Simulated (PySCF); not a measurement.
# C₄H₅F₃O: a tour of settings, part 2 of 2

PySCF 2.14.0. Atoms count from 0.

## 6. J couplings: PBE0/6-31++G** in tetrahydrofuran

Job settings and geometry (Å):

```
{"job": {"kind": "j", "xc": "PBE0", "basis": "6-31++G**", "solvent": "tetrahydrofuran"}, "charge": 0, "multiplicity": 1}
C     -1.888257     0.098532    -0.308567
C     -0.598973    -0.251580     0.420978
C      0.603264     0.325433    -0.255225
O      0.630686     0.990536    -1.246743
C      1.930508    -0.033347     0.489137
F      3.007900     0.472506    -0.101142
F      2.094902    -1.365401     0.562964
F      1.909806     0.420115     1.754339
H     -1.859933    -0.280776    -1.326386
H     -2.015574     1.176713    -0.352367
H     -2.739819    -0.336219     0.206221
H     -0.616072     0.119814     1.450332
H     -0.462827    -1.335839     0.481117
```

With the program's defaults for keys left out, this is: PBE0/6-31++G** indirect spin-spin coupling, non-relativistic, IEF-PCM tetrahydrofuran.

Standard output:

```text
coarse grid: 11792 points
cycle   1  E = -529.4755707354  dE =  1.293e+00  |g| = 1.077e+00  |ddm| = 3.967e+00
cycle   2  E = -528.9221460401  dE =  5.534e-01  |g| = 2.060e+00  |ddm| = 3.236e+00
cycle   3  E = -529.6906778708  dE = -7.685e-01  |g| = 2.137e-01  |ddm| = 2.435e+00
cycle   4  E = -529.6982085514  dE = -7.531e-03  |g| = 9.789e-02  |ddm| = 4.034e-01
cycle   5  E = -529.6999114890  dE = -1.703e-03  |g| = 1.350e-02  |ddm| = 1.246e-01
cycle   6  E = -529.6999484947  dE = -3.701e-05  |g| = 4.686e-03  |ddm| = 2.904e-02
cycle   7  E = -529.6999529493  dE = -4.455e-06  |g| = 9.253e-04  |ddm| = 1.034e-02
final grid: 117712 points
cycle   8  E = -529.6748692723  dE = -2.421e-05  |g| = 1.205e-02  |ddm| = 9.884e-02
cycle   9  E = -529.6748110508  dE =  5.822e-05  |g| = 2.137e-02  |ddm| = 4.065e-02
cycle  10  E = -529.6748981591  dE = -8.711e-05  |g| = 2.319e-03  |ddm| = 2.589e-02
cycle  11  E = -529.6748992870  dE = -1.128e-06  |g| = 2.001e-04  |ddm| = 3.717e-03
cycle  12  E = -529.6748992918  dE = -4.831e-09  |g| = 1.232e-04  |ddm| = 3.958e-04
cycle  13  E = -529.6748992943  dE = -2.504e-09  |g| = 2.058e-05  |ddm| = 1.391e-04
cycle  14  E = -529.6748992944  dE = -8.856e-11  |g| = 5.634e-06  |ddm| = 5.069e-05
converged SCF energy = -529.6748992944

Indirect spin-spin couplings (Hz)
  i      j    bonds     total        FC       PSO       DSO        SD
  0 C    1 C    1     49.125    49.065    -0.144     0.204         -
  0 C    2 C    2     -1.321    -1.214    -0.158     0.052         -
  0 C    3 O    3     -0.916    -1.078     0.169    -0.007         -
  0 C    4 C    3      2.302     2.290     0.034    -0.021         -
  0 C    5 F    4      1.491     1.205     0.279    -0.243     0.251
  0 C    6 F    4     -0.346    -0.222     0.050    -0.152    -0.023
  0 C    7 F    4     -0.343    -0.218     0.050    -0.152    -0.023
  0 C    8 H    1    143.466   141.871     0.911     0.683         -
  0 C    9 H    1    143.464   141.870     0.912     0.683         -
  0 C   10 H    1    142.881   141.275     0.977     0.629         -
  0 C   11 H    2     -4.056    -4.095     0.188    -0.149         -
  0 C   12 H    2     -4.046    -4.085     0.188    -0.149         -
  1 C    2 C    1     58.661    60.607    -2.282     0.335         -
  1 C    3 O    2      0.741    -1.281     1.995     0.027         -
  1 C    4 C    2     12.038    11.885     0.039     0.114         -
  1 C    5 F    3      4.539     3.065     1.180    -0.298     0.592
  1 C    6 F    3     -2.087    -1.971     0.019     0.135    -0.271
  1 C    7 F    3     -2.092    -1.977     0.020     0.135    -0.270
  1 C    8 H    2     -4.486    -4.561     0.171    -0.095         -
  1 C    9 H    2     -4.482    -4.557     0.171    -0.096         -
  1 C   10 H    2     -2.296    -2.354     0.180    -0.123         -
  1 C   11 H    1    149.606   147.885     0.690     1.031         -
  1 C   12 H    1    149.606   147.884     0.690     1.031         -
  2 C    3 O    1      9.365    -7.040    16.526    -0.121         -
  2 C    4 C    1     83.834    83.914    -0.562     0.482         -
  2 C    5 F    2     25.480    22.698     0.848     0.175     1.759
  2 C    6 F    2     30.200    30.720    -1.216     0.282     0.413
  2 C    7 F    2     30.163    30.688    -1.222     0.282     0.415
  2 C    8 H    3      1.734     1.829    -0.242     0.147         -
  2 C    9 H    3      1.711     1.807    -0.242     0.146         -
  2 C   10 H    3      9.384     9.493     0.197    -0.306         -
  2 C   11 H    2     -5.070    -5.061    -0.271     0.262         -
  2 C   12 H    2     -5.059    -5.047    -0.273     0.262         -
  3 O    4 C    2     -4.397    -3.666    -0.703    -0.028         -
  3 O    5 F    3     -2.844     0.139    -1.672    -0.048    -1.262
  3 O    6 F    3      0.115    -1.442    -0.889     0.156     2.290
  3 O    7 F    3      0.129    -1.451    -0.872     0.156     2.297
  3 O   10 H    4     -0.215    -0.364    -0.050     0.199         -
  3 O   11 H    3     -3.082    -3.638     0.326     0.229         -
  3 O   12 H    3     -3.078    -3.636     0.329     0.230         -
  4 C    5 F    1   -257.534  -230.482   -33.476     1.555     4.869
  4 C    6 F    1   -260.819  -241.369   -27.576     1.552     6.573
  4 C    7 F    1   -260.862  -241.413   -27.575     1.552     6.575
  4 C    8 H    4     -0.390    -0.404     0.099    -0.085         -
  4 C    9 H    4     -0.392    -0.405     0.099    -0.086         -
  4 C   10 H    4      1.119     1.133     0.155    -0.169         -
  4 C   11 H    3     -0.459    -0.638    -0.168     0.347         -
  4 C   12 H    3     -0.457    -0.636    -0.169     0.348         -
  5 F    6 F    2    100.253    94.076   -32.693    -0.117    38.987
  5 F    7 F    2    100.417    94.305   -32.756    -0.117    38.984
  5 F    8 H    5     -0.393    -0.082     0.441    -0.767     0.015
  5 F    9 H    5     -0.396    -0.085     0.442    -0.768     0.015
  5 F   10 H    5      1.950     2.327     0.645    -1.071     0.048
  5 F   11 H    4     -1.518    -0.774     0.538    -1.223    -0.059
  5 F   12 H    4     -1.515    -0.770     0.538    -1.223    -0.059
  6 F    7 F    2    156.528   110.529    -3.054    -0.050    49.103
  6 F    9 H    5      1.224     1.571     0.641    -0.936    -0.051
  6 F   10 H    5     -0.183     0.023     0.403    -0.621     0.012
  6 F   11 H    4     -0.371    -0.297     0.264    -0.136    -0.201
  6 F   12 H    4      5.678     5.948    -1.772     1.616    -0.114
  7 F    8 H    5      1.220     1.566     0.640    -0.936    -0.051
  7 F   10 H    5     -0.187     0.020     0.404    -0.622     0.012
  7 F   11 H    4      5.664     5.933    -1.765     1.611    -0.115
  7 F   12 H    4     -0.376    -0.304     0.262    -0.133    -0.201
  8 H    9 H    2    -16.314   -15.810     1.932    -2.435         -
  8 H   10 H    2    -15.944   -15.337     2.074    -2.681         -
  8 H   11 H    3     10.865    11.712     1.819    -2.667         -
  8 H   12 H    3      2.777     2.846     0.223    -0.292         -
  9 H   10 H    2    -15.950   -15.344     2.074    -2.680         -
  9 H   11 H    3      2.813     2.880     0.220    -0.287         -
  9 H   12 H    3     10.866    11.714     1.819    -2.667         -
 10 H   11 H    3      3.150     3.235     0.246    -0.331         -
 10 H   12 H    3      3.182     3.265     0.242    -0.324         -
 11 H   12 H    2    -23.927   -23.825     1.424    -1.526         -
```

It took 32 s on 1 thread of Arm Neoverse V1, shared host; peak memory 0.85 GiB.

This basis has no tight s functions, so the Fermi-contact terms are rough.

Beyond four bonds or across contacts, the largest of 1 Hz or more: F5–H10 1.9 Hz, F6–H9 1.2 Hz, F7–H8 1.2 Hz.

Couplings of 1 Hz or more over one to four bonds, nine at most for each number, with means over like pairs (isotopes 13C, 19F, 1H, 17O):

| pair | bonds | J (Hz) | Fermi contact (Hz) | dihedral (°) |
| --- | --- | --- | --- | --- |
| C4–F5 | 1 | -259.7 | -237.8 | – |
| C1–H11 | 1 | 149.6 | 147.9 | – |
| C0–H8 | 1 | 143.3 | 141.7 | – |
| C2–C4 | 1 | 83.8 | 83.9 | – |
| C1–C2 | 1 | 58.7 | 60.6 | – |
| C0–C1 | 1 | 49.1 | 49.1 | – |
| C2–O3 | 1 | 9.4 | -7.0 | – |
| F5–F6 | 2 | 119.1 | 99.6 | – |
| C2–F5 | 2 | 28.6 | 28.0 | – |
| H11–H12 | 2 | -23.9 | -23.8 | – |
| H8–H9 | 2 | -16.1 | -15.5 | – |
| C1–C4 | 2 | 12.0 | 11.9 | – |
| C2–H11 | 2 | -5.1 | -5.1 | – |
| O3–C4 | 2 | -4.4 | -3.7 | – |
| C0–H11 | 2 | -4.1 | -4.1 | – |
| C1–H8 | 2 | -3.8 | -3.8 | – |
| H8–H11 | 3 | 5.6 | 5.9 | – |
| C2–H8 | 3 | 4.3 | 4.4 | – |
| O3–H11 | 3 | -3.1 | -3.6 | -122 |
| C0–C4 | 3 | 2.3 | 2.3 | -180 |
| F5–H11 | 4 | 1.3 | 1.6 | – |

Means hide unlike values in this fixed geometry: H8–H11 from 2.8 to 10.9 Hz; C2–H8 from 1.7 to 9.4 Hz; F5–H11 from -1.5 to 5.7 Hz. They hold only if the pairs exchange fast.

The spin-dipole term was solved for some atoms only; pairs without it lack that part.

The response was solved for the nuclei of C, F, H alone, so couplings that need other nuclei can be missing.

Quadrupole couplings from the field gradients of the same density:

| atom | isotope | eQq/h (MHz) | η |
| --- | --- | --- | --- |
| O3 | 17O | 11.1 | 0.43 |

Joined with the shifts from before (X3LYP/pcSseg-1, unscaled), the couplings predict the line list below for 300 MHz.

1H NMR δ 2.88 (qq, J = 5.6, 1.3 Hz, 2H), 1.19 (t, J = 5.6 Hz, 3H). The letters are first-order; like nuclei with unlike couplings give more lines.

## 7. Side by side: electronic excitations

Excitations and ground-state properties, with basis size and wall time:

| run | lowest singlet (eV) | brightest (eV) | f | gap (eV) | α (Å³) | μ (D) | functions | time |
| --- | --- | --- | --- | --- | --- | --- | --- | --- |
| KT2/pcSseg-0 | 4.27 | 6.71 | 0.035 | 4.08 | 6.07 | 2.63 | 82 | 10 s |
| CAM-B3LYP/def2-SVPD | 4.42 | 9.66 | 0.087 | 9.46 | 7.94 | 2.96 | 212 | 38 s |

## 8. What came out

The summary covers parts 1 to 2.

| quantity | value |
| --- | --- |
| lowest singlet (KT2/pcSseg-0) | 4.27 eV (290 nm), f = 0.000 |
| brightest single state of those computed | state 2, 6.71 eV, f = 0.035 |
| lowest triplet | 3.60 eV |
| 13C shifts against TMS (X3LYP/pcSseg-1) | 200.9, 128.0, 34.0, 8.3 ppm |
| 1H shifts against TMS (X3LYP/pcSseg-1, means over atoms taken as alike) | 2.88, 1.19 ppm |
| 17O shifts against H2O (X3LYP/pcSseg-1) | 660.0 ppm |
| 19F shifts against CFCl3 (X3LYP/pcSseg-1, means over atoms taken as alike) | -95.2 ppm |
| largest coupling of the table (PBE0/6-31++G**) | 1J(C,F) C4–F5, -259.7 Hz (mean over like pairs) |
| range of the lowest singlet | 4.27 to 4.42 eV |
| property runs in this session | 5, of which 0 failed and 1 gave unsound results |

In words: Single values in the summary come from the first sound run of each kind (X3LYP/pcSseg-1; KT2/pcSseg-0; PBE0/6-31++G**), which need not be the best level. The lowest singlet, at 4.27 eV, is HOMO→LUMO 1.00 and is dark; of the 12 states computed, the strongest absorption comes from state 2 at 6.71 eV. The lowest triplet lies 0.67 eV below the lowest singlet. The basis of KT2/pcSseg-0 has no diffuse functions, so Rydberg states are missing and the high states are unreliable. C2 (ketone carbonyl carbon) lies farthest downfield among carbon, at 200.9 ppm; the double bond to the heteroatom, with no lone-pair donor beside it, deshields it most. At X3LYP/pcSseg-1: The widest tensor belongs to O3: span 1308 ppm, with a paramagnetic part of -724 ppm. Of the pairs tabulated at PBE0/6-31++G**, C4–F5 (mean over like pairs) couples most strongly (-259.7 Hz; Fermi contact -237.8 Hz). Couplings across rotatable bonds belong to this one conformer; where others are populated, the observed values are averages. Density functionals describe couplings to fluorine poorly, F–F couplings above all, so those rows are rough. Couplings from bases without tight functions are rough.
